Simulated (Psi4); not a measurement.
**AsH2 (SMILES [AsH2]): U-wB97M-V/cc-pVTZ**

Aim: the vertical ionisation energy of AsH2 at U-wB97M-V/cc-pVTZ, from 2 runs. The job is set up through a Python script.

The calculation is run with Psi4 1.11.

4 further runs of the same task are left out: 3 that didn't finish, 1 set aside as unsound or not needed.

### 1 The molecule

AsH2: 3 atoms, total charge 0, spin state doublet. As SMILES, `[AsH2]`. Geometry: relaxed at PBE0-D4/def2-TZVP.

Bond lengths: As1–H2 1.526 Å, As1–H3 1.526 Å. Angles: H2–As1–H3 90.7°.

### 2 A single-point energy at U-wB97M-V/cc-pVTZ

ash2.xyz reads:

```xyz
3
AsH2
As    -0.573310     0.327430    -0.274790
H      0.680410     0.795730     0.459110
H     -0.107090    -1.123160    -0.184320
```

job.py reads:

```python
import psi4

psi4.set_memory(2200000000)
psi4.set_num_threads(1)
psi4.set_output_file('psi4.out', False)

with open('ash2.xyz') as f:
    atoms = ''.join(f.readlines()[2:])
m = psi4.geometry('0 2\n' + atoms + 'symmetry c1\nno_reorient\nno_com')

options = {'basis': 'cc-pVTZ', 'reference': 'uks', 'puream': True, 'e_convergence': 1e-09, 'd_convergence': 1e-08, 'scf_type': 'pk', 'dft_radial_points': 99, 'dft_spherical_points': 590, 'maxiter': 100}
psi4.set_options(options)

energy_value = psi4.energy("wb97m-v")
print('E =', round(energy_value, 9))
```

Command:

```
python job.py
```

psi4.out:

```text
Psi4 1.11 release

   => Loading Basis Set <=

    Name: CC-PVTZ
    Role: ORBITAL
    Keyword: BASIS

         ---------------------------------------------------------
                                   SCF
                              UKS Reference
                        1 Threads,   2098 MiB Core
         ---------------------------------------------------------

  ==> Geometry <==

    Molecular point group: c1
    Full point group: C1

    Geometry (in Angstrom), charge = 0, multiplicity = 2:

       Center              X                  Y                   Z               Mass
    ------------   -----------------  -----------------  -----------------  -----------------
         AS          -0.573310000000     0.327430000000    -0.274790000000    74.921594570000
         H            0.680410000000     0.795730000000     0.459110000000     1.007825032230
         H           -0.107090000000    -1.123160000000    -0.184320000000     1.007825032230

  Running in c1 symmetry.

  Rotational constants: A =      7.09317  B =      0.43703  C =      0.41167 [cm^-1]
  Rotational constants: A = 212647.79561  B =  13101.90711  C =  12341.50757 [MHz]
  Nuclear repulsion =   23.125517239658080

  Charge       = 0
  Multiplicity = 2
  Electrons    = 35
  Nalpha       = 18
  Nbeta        = 17

  ==> Algorithm <==

  SCF Algorithm Type is PK.
  DIIS enabled.
  MOM disabled.
  Fractional occupation disabled.
  Guess Type is SAD.
  Energy threshold   = 1.00e-09
  Density threshold  = 1.00e-08
  Integral threshold = 1.00e-12

  ==> Primary Basis <==

  Basis Set: CC-PVTZ
    Blend: CC-PVTZ
    Number of shells: 27
    Number of basis functions: 71
    Number of Cartesian functions: 79
    Spherical Harmonics?: true
    Max angular momentum: 3

  ==> DFT Potential <==

   => LibXC <=

    Version 7.1.2

   => Composite Functional: WB97M-V <=

    wB97M-V Hyb-GGA Exchange-Correlation Functional

    Deriv               =              1
    GGA                 =           TRUE
    Meta                =           TRUE

    Exchange Hybrid     =           TRUE
    MP2 Hybrid          =          FALSE

   => Exchange-Correlation Functionals <=

    1.0000   wB97M-V exchange-correlation functional

   => Exact (HF) Exchange <=

    0.8500            HF,LR [omega = 0.3000]
    0.1500               HF

   => LibXC Density Thresholds  <==

    XC_HYB_MGGA_XC_WB97M_V:  1.00E-13

   => VV10 Non-Local Parameters <=

    VV10 B              =     6.0000E+00
    VV10 C              =     1.0000E-02

   => Molecular Quadrature <=

    Radial Scheme          =       TREUTLER
    Pruning Scheme         =           NONE
    Nuclear Scheme         =       TREUTLER

    Blocking Scheme        =         OCTREE
    BS radius alpha        =              1
    Pruning alpha          =              1
    Radial Points          =             99
    Spherical Points       =            590
    Total Points           =         167452
    Total Blocks           =           1277
    Max Points             =            256
    Max Functions          =             71
    Weights Tolerance      =       1.00E-15

  ==> Integral Setup <==

  Using in-core PK algorithm.
   Calculation information:
      Number of atoms:                   3
      Number of AO shells:              27
      Number of primitives:            135
      Number of atomic orbitals:        79
      Number of basis functions:        71

      Integral cutoff                 1.00e-12
      Number of threads:                 1

  Performing in-core PK
  Using 9803538 doubles for integral storage.
  We computed 71631 shell quartets total.
  Whereas there are 71631 unique shell quartets.

  Computing range-separated integrals for PK
  We computed 71631 wK shell quartets total.
  Whereas there are 71631 wK unique shell quartets.

  ==> DiskJK: Disk-Based J/K Matrices <==

    J tasked:                  Yes
    K tasked:                  Yes
    wK tasked:                 Yes
    Omega:               3.000E-01
    Memory [MiB]:              724
    Schwarz Cutoff:          1E-12

  Cached 100.0% of DFT collocation blocks in 0.829 [GiB].

  Minimum eigenvalue in the overlap matrix is 3.4852741261E-03.
  Reciprocal condition number of the overlap matrix is 7.7462232836E-04.
    Using symmetric orthogonalization.

  ==> Pre-Iterations <==

  SCF Guess: Superposition of Atomic Densities via on-the-fly atomic UHF (no occupation information).

   -------------------------
    Irrep   Nso     Nmo
   -------------------------
     A         71      71
   -------------------------
    Total      71      71
   -------------------------

  ==> Iterations <==

                        Total Energy        Delta E     RMS |[F,P]|

   @UKS iter SAD: -2233.52686567062574   -2.23353e+03   0.00000e+00
   @UKS iter   1: -2236.07184338559182   -2.54498e+00   2.66984e-02 DIIS/ADIIS
   @UKS iter   2: -2236.36049187783146   -2.88648e-01   2.62930e-02 DIIS/ADIIS
   @UKS iter   3: -2236.94313728211682   -5.82645e-01   6.97252e-04 DIIS/ADIIS
   @UKS iter   4: -2236.94393338590726   -7.96104e-04   1.82299e-04 DIIS/ADIIS
   @UKS iter   5: -2236.94404204820512   -1.08662e-04   3.06888e-05 DIIS
   @UKS iter   6: -2236.94404850457704   -6.45637e-06   8.88219e-06 DIIS
   @UKS iter   7: -2236.94404922835292   -7.23776e-07   2.60747e-06 DIIS
   @UKS iter   8: -2236.94404931370400   -8.53511e-08   9.36394e-07 DIIS
   @UKS iter   9: -2236.94404932727730   -1.35733e-08   1.65775e-07 DIIS
   @UKS iter  10: -2236.94404932769021   -4.12911e-10   2.75036e-08 DIIS
   @UKS iter  11: -2236.94404932769839   -8.18545e-12   4.56969e-09 DIIS
  Energy and wave function converged.

  ==> Post-Iterations <==

   Electrons on quadrature grid:
      Nalpha   =   18.0000000670 ; deviation = 6.703e-08
      Nbeta    =   17.0000000696 ; deviation = 6.963e-08
      Ntotal   =   35.0000001367 ; deviation = 1.367e-07

   @Spin Contamination Metric:   3.167908436E-03
   @S^2 Expected:                7.500000000E-01
   @S^2 Observed:                7.531679084E-01
   @S   Expected:                5.000000000E-01
   @S   Observed:                5.000000000E-01

    Orbital Energies [Eh]
    ---------------------

    Alpha Occupied:

       1A   -426.481758     2A    -54.141157     3A    -48.309409
       4A    -48.307150     5A    -48.306273     6A     -7.186315
       7A     -5.207248     8A     -5.202973     9A     -5.199496
      10A     -1.766365    11A     -1.765274    12A     -1.762516
      13A     -1.761169    14A     -1.758979    15A     -0.744986
      16A     -0.460894    17A     -0.397167    18A     -0.325461

    Alpha Virtual:

      19A      0.086613    20A      0.098040    21A      0.243104
      22A      0.244902    23A      0.276130    24A      0.282263
      25A      0.326820    26A      0.328970    27A      0.334014
      28A      0.380652    29A      0.424855    30A      0.535363
      31A      0.613337    32A      0.816384    33A      0.857627
      34A      0.880593    35A      0.924234    36A      1.071824
      37A      1.144902    38A      1.224918    39A      1.352346
      40A      1.370067    41A      1.370612    42A      1.377600
      43A      1.420573    44A      1.434195    45A      1.491165
      46A      1.494542    47A      1.504681    48A      1.534096
      49A      1.581903    50A      1.592610    51A      1.620321
      52A      1.993009    53A      2.320647    54A      2.624966
      55A      3.112825    56A      3.219660    57A      3.238796
      58A      3.307856    59A      3.352573    60A      3.470004
      61A      3.501985    62A      3.529681    63A      3.653028
      64A      3.887966    65A      3.904856    66A      3.917177
      67A      3.939381    68A      4.047071    69A      4.131434
      70A      4.692616    71A      4.832633

    Beta Occupied:

       1A   -426.480009     2A    -54.140812     3A    -48.306647
       4A    -48.305800     5A    -48.305721     6A     -7.184184
       7A     -5.202176     8A     -5.200883     9A     -5.198778
      10A     -1.761299    11A     -1.760808    12A     -1.760709
      13A     -1.758125    14A     -1.757895    15A     -0.711064
      16A     -0.454751    17A     -0.383427

    Beta Virtual:

      18A     -0.044384    19A      0.090639    20A      0.105585
      21A      0.242231    22A      0.250924    23A      0.291714
      24A      0.295045    25A      0.334477    26A      0.359219
      27A      0.363338    28A      0.383948    29A      0.432243
      30A      0.550879    31A      0.620067    32A      0.827373
      33A      0.863719    34A      0.895713    35A      0.930789
      36A      1.081476    37A      1.170668    38A      1.258146
      39A      1.381232    40A      1.381603    41A      1.404324
      42A      1.408059    43A      1.458460    44A      1.461785
      45A      1.513663    46A      1.514017    47A      1.521772
      48A      1.576164    49A      1.594244    50A      1.603641
      51A      1.632753    52A      2.008425    53A      2.329425
      54A      2.627932    55A      3.122737    56A      3.223170
      57A      3.244791    58A      3.311086    59A      3.357828
      60A      3.476010    61A      3.522310    62A      3.551150
      63A      3.658289    64A      3.895766    65A      3.909723
      66A      3.914366    67A      3.943396    68A      4.057278
      69A      4.131731    70A      4.699762    71A      4.841356

    Final Occupation by Irrep:
              A
    DOCC [    17 ]
    SOCC [     1 ]
    NA   [    18 ]
    NB   [    17 ]

  @UKS Final Energy: -2236.94404932769839

   => Energetics <=

    Nuclear Repulsion Energy =             23.1255172396580804
    One-Electron Energy =               -3161.3518206431326689
    Two-Electron Energy =                 967.7719238879642489
    DFT Exchange-Correlation Energy =     -66.6369418925580561
    Empirical Dispersion Energy =           0.0000000000000000
    VV10 Nonlocal Energy =                  0.1472720803699077
    Total Energy =                      -2236.9440493276983943

  UHF NO Occupations:
  HONO-2 :   16  A 1.9997282
  HONO-1 :   17  A 1.9988712
  HONO-0 :   18  A 1.0000000
  LUNO+0 :   19  A 0.0011288
  LUNO+1 :   20  A 0.0002718
  LUNO+2 :   21  A 0.0001612
  LUNO+3 :   22  A 0.0000093

Computation Completed

Properties will be evaluated at   0.000000,   0.000000,   0.000000 [a0]

Properties computed using the SCF density matrix

 Multipole Moments:

 ------------------------------------------------------------------------------------
     Multipole            Electronic (a.u.)      Nuclear  (a.u.)        Total (a.u.)
 ------------------------------------------------------------------------------------

 L = 1.  Multiply by 2.5417464519 to convert [e a0] to [Debye]
 Dipole X            :         34.7491490          -34.6687454            0.0804036
 Dipole Y            :        -19.8460114           19.8000968           -0.0459145
 Dipole Z            :         16.6554291          -16.6168909            0.0385382
 Magnitude           :                                                    0.1002899

 ------------------------------------------------------------------------------------

	total time  =        119 seconds =       1.98 minutes
```

The script printed:

```text
E = -2236.944049328
```

Run time: 2 min. Hardware: 1 thread of Intel Xeon at 2.50GHz (Skylake/Cascade Lake), shared host; peak memory 1.9 GiB.

### 3 The singlet cation at the same level

job.py reads:

```python
import psi4

psi4.set_memory('2200 MB')
psi4.set_num_threads(1)
psi4.set_output_file('ash2.out', False)

geom = psi4.geometry("""
1 1
As    -0.573310     0.327430    -0.274790
H      0.680410     0.795730     0.459110
H     -0.107090    -1.123160    -0.184320
symmetry c1
""")

psi4.set_options({
    'basis': 'cc-pVTZ',
    'puream': True,
    'e_convergence': 1e-09,
    'd_convergence': 1e-08,
    'scf_type': 'pk',
    'dft_radial_points': 99,
    'dft_spherical_points': 590,
})

e, wfn = psi4.energy('wb97m-v', molecule=geom, return_wfn=True)
print(f'wb97m-v energy: {e:.10f} Eh')
```

Command:

```
python job.py
```

ash2.out:

```text
Psi4 1.11 release

   => Loading Basis Set <=

    Name: CC-PVTZ
    Role: ORBITAL
    Keyword: BASIS

         ---------------------------------------------------------
                                   SCF
                              RKS Reference
                        1 Threads,   2098 MiB Core
         ---------------------------------------------------------

  ==> Geometry <==

    Molecular point group: c1
    Full point group: Cs

    Geometry (in Angstrom), charge = 1, multiplicity = 1:

       Center              X                  Y                   Z               Mass
    ------------   -----------------  -----------------  -----------------  -----------------
         AS          -0.024951995835     0.012929801740     0.000000000000    74.921594570000
         H            1.427042560425     0.483503650345    -0.000000000000     1.007825032230
         H            0.427885880366    -1.444703593623     0.000000000000     1.007825032230

  Running in c1 symmetry.

  Rotational constants: A =      7.46381  B =      7.09317  C =      3.63689 [cm^-1]
  Rotational constants: A = 223759.52744  B = 212647.79544  C = 109031.09944 [MHz]
  Nuclear repulsion =   23.125517239658073

  Charge       = 1
  Multiplicity = 1
  Electrons    = 34
  Nalpha       = 17
  Nbeta        = 17

  ==> Algorithm <==

  SCF Algorithm Type is PK.
  DIIS enabled.
  MOM disabled.
  Fractional occupation disabled.
  Guess Type is SAD.
  Energy threshold   = 1.00e-09
  Density threshold  = 1.00e-08
  Integral threshold = 1.00e-12

  ==> Primary Basis <==

  Basis Set: CC-PVTZ
    Blend: CC-PVTZ
    Number of shells: 27
    Number of basis functions: 71
    Number of Cartesian functions: 79
    Spherical Harmonics?: true
    Max angular momentum: 3

  ==> DFT Potential <==

   => LibXC <=

    Version 7.1.2

   => Composite Functional: WB97M-V <=

    wB97M-V Hyb-GGA Exchange-Correlation Functional

    Deriv               =              1
    GGA                 =           TRUE
    Meta                =           TRUE

    Exchange Hybrid     =           TRUE
    MP2 Hybrid          =          FALSE

   => Exchange-Correlation Functionals <=

    1.0000   wB97M-V exchange-correlation functional

   => Exact (HF) Exchange <=

    0.8500            HF,LR [omega = 0.3000]
    0.1500               HF

   => LibXC Density Thresholds  <==

    XC_HYB_MGGA_XC_WB97M_V:  1.00E-13

   => VV10 Non-Local Parameters <=

    VV10 B              =     6.0000E+00
    VV10 C              =     1.0000E-02

   => Molecular Quadrature <=

    Radial Scheme          =       TREUTLER
    Pruning Scheme         =           NONE
    Nuclear Scheme         =       TREUTLER

    Blocking Scheme        =         OCTREE
    BS radius alpha        =              1
    Pruning alpha          =              1
    Radial Points          =             99
    Spherical Points       =            590
    Total Points           =         167455
    Total Blocks           =           1295
    Max Points             =            256
    Max Functions          =             71
    Weights Tolerance      =       1.00E-15

  ==> Integral Setup <==

  Using in-core PK algorithm.
   Calculation information:
      Number of atoms:                   3
      Number of AO shells:              27
      Number of primitives:            135
      Number of atomic orbitals:        79
      Number of basis functions:        71

      Integral cutoff                 1.00e-12
      Number of threads:                 1

  Performing in-core PK
  Using 9803538 doubles for integral storage.
  We computed 71631 shell quartets total.
  Whereas there are 71631 unique shell quartets.

  Computing range-separated integrals for PK
  We computed 71631 wK shell quartets total.
  Whereas there are 71631 wK unique shell quartets.

  ==> DiskJK: Disk-Based J/K Matrices <==

    J tasked:                  Yes
    K tasked:                  Yes
    wK tasked:                 Yes
    Omega:               3.000E-01
    Memory [MiB]:              722
    Schwarz Cutoff:          1E-12

  Cached 100.0% of DFT collocation blocks in 0.831 [GiB].

  Minimum eigenvalue in the overlap matrix is 3.4852741261E-03.
  Reciprocal condition number of the overlap matrix is 7.7462232836E-04.
    Using symmetric orthogonalization.

  ==> Pre-Iterations <==

  SCF Guess: Superposition of Atomic Densities via on-the-fly atomic UHF (no occupation information).

   -------------------------
    Irrep   Nso     Nmo
   -------------------------
     A         71      71
   -------------------------
    Total      71      71
   -------------------------

  ==> Iterations <==

                        Total Energy        Delta E     RMS |[F,P]|

   @RKS iter SAD: -2233.52686567062437   -2.23353e+03   0.00000e+00
   @RKS iter   1: -2235.94404451116407   -2.41718e+00   2.47695e-02 DIIS/ADIIS
   @RKS iter   2: -2236.22462785392918   -2.80583e-01   2.16610e-02 DIIS/ADIIS
   @RKS iter   3: -2236.59980669921879   -3.75179e-01   7.16975e-04 DIIS/ADIIS
   @RKS iter   4: -2236.60038815572489   -5.81457e-04   9.09855e-05 DIIS
   @RKS iter   5: -2236.60041708204972   -2.89263e-05   1.58639e-05 DIIS
   @RKS iter   6: -2236.60041889830609   -1.81626e-06   3.26251e-06 DIIS
   @RKS iter   7: -2236.60041894472261   -4.64165e-08   2.84199e-07 DIIS
   @RKS iter   8: -2236.60041894540700   -6.84395e-10   5.34687e-08 DIIS
   @RKS iter   9: -2236.60041894543565   -2.86491e-11   1.22286e-08 DIIS
   @RKS iter  10: -2236.60041894543565    0.00000e+00   1.34814e-09 DIIS
  Energy and wave function converged.

  ==> Post-Iterations <==

   Electrons on quadrature grid:
      Ntotal   =   34.0000001321 ; deviation = 1.321e-07

    Orbital Energies [Eh]
    ---------------------

    Doubly Occupied:

       1A   -426.831485     2A    -54.488821     3A    -48.658421
       4A    -48.653467     5A    -48.652556     6A     -7.532692
       7A     -5.562071     8A     -5.544380     9A     -5.540770
      10A     -2.118270    11A     -2.113990    12A     -2.111143
      13A     -2.098939    14A     -2.097023    15A     -1.034397
      16A     -0.743869    17A     -0.681014

    Virtual:

      18A     -0.360243    19A     -0.161434    20A     -0.132526
      21A      0.008943    22A      0.021325    23A      0.037775
      24A      0.047721    25A      0.065080    26A      0.071076
      27A      0.075850    28A      0.160368    29A      0.196025
      30A      0.279639    31A      0.357272    32A      0.554692
      33A      0.598366    34A      0.617131    35A      0.665137
      36A      0.818943    37A      0.884768    38A      0.935649
      39A      1.071897    40A      1.076726    41A      1.079505
      42A      1.082849    43A      1.136488    44A      1.151809
      45A      1.210079    46A      1.213124    47A      1.222766
      48A      1.250291    49A      1.298943    50A      1.309566
      51A      1.339306    52A      1.713459    53A      2.040690
      54A      2.354024    55A      2.828924    56A      2.950571
      57A      2.965448    58A      3.035013    59A      3.083697
      60A      3.193920    61A      3.223127    62A      3.250807
      63A      3.375410    64A      3.610168    65A      3.642429
      66A      3.654368    67A      3.677010    68A      3.767947
      69A      3.863588    70A      4.419661    71A      4.558635

    Final Occupation by Irrep:
              A
    DOCC [    17 ]
    NA   [    17 ]
    NB   [    17 ]

  @RKS Final Energy: -2236.60041894543565

   => Energetics <=

    Nuclear Repulsion Energy =             23.1255172396580733
    One-Electron Energy =               -3149.5596994030129281
    Two-Electron Energy =                 956.2044912850091123
    DFT Exchange-Correlation Energy =     -66.5155055458123172
    Empirical Dispersion Energy =           0.0000000000000000
    VV10 Nonlocal Energy =                  0.1447774787219831
    Total Energy =                      -2236.6004189454356492

Computation Completed

Properties will be evaluated at   0.000000,   0.000000,   0.000000 [a0]

Properties computed using the SCF density matrix

 Multipole Moments:

 ------------------------------------------------------------------------------------
     Multipole            Electronic (a.u.)      Nuclear  (a.u.)        Total (a.u.)
 ------------------------------------------------------------------------------------

 L = 1.  Multiply by 2.5417464519 to convert [e a0] to [Debye]
 Dipole X            :         -1.5836559            1.9492763            0.3656204
 Dipole Y            :          0.8206321           -1.0100898           -0.1894576
 Dipole Z            :         -0.0000000           -0.0000000           -0.0000000
 Magnitude           :                                                    0.4117918

 ------------------------------------------------------------------------------------

	total time  =        101 seconds =       1.68 minutes
```

The script printed:

```text
wb97m-v energy: -2236.6004189454 Eh
```

Run time: 1.7 min. Hardware: 1 thread of Intel Xeon at 2.50GHz (Skylake/Cascade Lake), shared host; peak memory 1.9 GiB.

### 4 What came out

Level: U-wB97M-V/cc-pVTZ.

| quantity | value |
| --- | --- |
| doublet AsH2: total energy | -2236.94405 Eh |
| doublet AsH2: dipole moment | 0.25 D |
| doublet AsH2: HOMO energy (highest over α and β) | -8.86 eV |
| doublet AsH2: LUMO energy (lowest over α and β) | -1.21 eV |
| doublet AsH2: ⟨S²⟩ | 0.753 |
| singlet cation: total energy | -2236.60042 Eh |
| singlet cation: HOMO energy | -18.53 eV |
| singlet cation: LUMO energy | -9.80 eV |
| singlet cation: HOMO–LUMO gap | 8.73 eV |
| vertical ionisation energy (to the singlet cation) | 9.351 eV |

Removing an electron at fixed nuclei costs 9.35 eV (216 kcal/mol). Only the singlet of the ionised species was computed; a triplet could lie lower.
